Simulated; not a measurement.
**The zinc atom (singlet): wave-function methods side by side, def2-TZVPP**

An exercise on one series of results from a longer session: the logs are not shown, and one member is left open.

Program: an electronic-structure code, Gaussian basis. Level of theory: def2-TZVPP, core rule «outside noble gas», up to 9 orbitals frozen. These are calculated values, not measurements.

Plan: UHF; CCSD(T) on RHF; CISD; CCSDT(Q) on RHF; CASSCF and MRCISD+Q, 8 electrons in 8 orbitals; CASSCF and MRCISD+Q(relaxed), 8 electrons in 8 orbitals; CASSCF and NEVPT4(SD), 8 electrons in 8 orbitals; CASSCF and NEVPT2, 8 electrons in 8 orbitals.

## The atom

A free atom, in its lowest state of this spin that the program finds.

1 atom, charge 0, spin multiplicity 1.

Set-up of the first run:

The input, in.yaml:

```yaml
crystal:
  periodic: [false, false, false]
  atoms:
    - {symbol: Zn, position_ang: [0.000000, 0.000000, 0.000000]}
basis:
  gaussian: {orbitals: def2-TZVPP}
magnetization: {spin_polarized: true, initial_magnetization: 0}
hamiltonian: {xc: hf}
output: {orbitals: {seedname: orbitals}}
```

Command:

```
dft run in.yaml --threads 1 --pin off --events-out ev --progress --plain --max-ram 2393MiB
```

Among the steps run: UHF; CCSD(T) on RHF; CISD; CCSDT(Q) on RHF; CASSCF and MRCISD+Q, 8 electrons in 8 orbitals; CASSCF and MRCISD+Q(relaxed), 8 electrons in 8 orbitals; CASSCF and NEVPT4(SD), 8 electrons in 8 orbitals; CASSCF and NEVPT2, 8 electrons in 8 orbitals.

One of the session's tables, all rows but one given; the rest of the session is left out.

```
                    method  from RCCSDT(Q) (kcal/mol)
                       RHF                    +289.85
                      RMP2                     -16.62
                      CISD                     +25.85
                     RCCSD                      +7.79
                  RCCSD(T)                          ?
                    RCCSDT                      -0.11
                 RCCSDT(Q)                          0
           CASSCF frontier                    +207.37
       NEVPT4(SD) frontier                      +2.91
           MRCISD frontier                     +13.96
         MRCISD+Q frontier                      +2.88
MRCISD+Q(relaxed) frontier                      +2.60
```

Estimate the missing values for RCCSD(T).

As computed: from RCCSDT(Q) (kcal/mol): -0.67. In the column «from RCCSDT(Q) (kcal/mol)» it lies between RMP2 (-16.62) and RCCSDT (-0.11).

Among the levels timed on like hardware and quicker than the yardstick, those that no quicker one beats, quickest first: RCCSD(T) (0.78 s, -0.67 kcal/mol).

Not comparable, so not listed: CASSCF and NEVPT2, 8 electrons in 8 orbitals (they don't share determinant, frozen orbitals or solution with the rows shown, or repeat one).

To keep in mind: Of the multireference levels listed MRCISD+Q(relaxed) frontier comes nearest in total energy (+2.60 kcal/mol), which doesn't show that its space is the better one. Warnings in the runs' records: passed over end.

Cost: 8 timed runs behind this took 0.63 to 27 s of wall time each (median 16 s), on 1 to 2 threads of Intel Xeon Platinum 8375C. Among them: CCSD(T)/def2-TZVPP, 0.78 s on one thread; CCSDT(Q)/def2-TZVPP, 27 s on one thread. Each time covers all that its run computed. The hosts were shared, and the program was a development build.
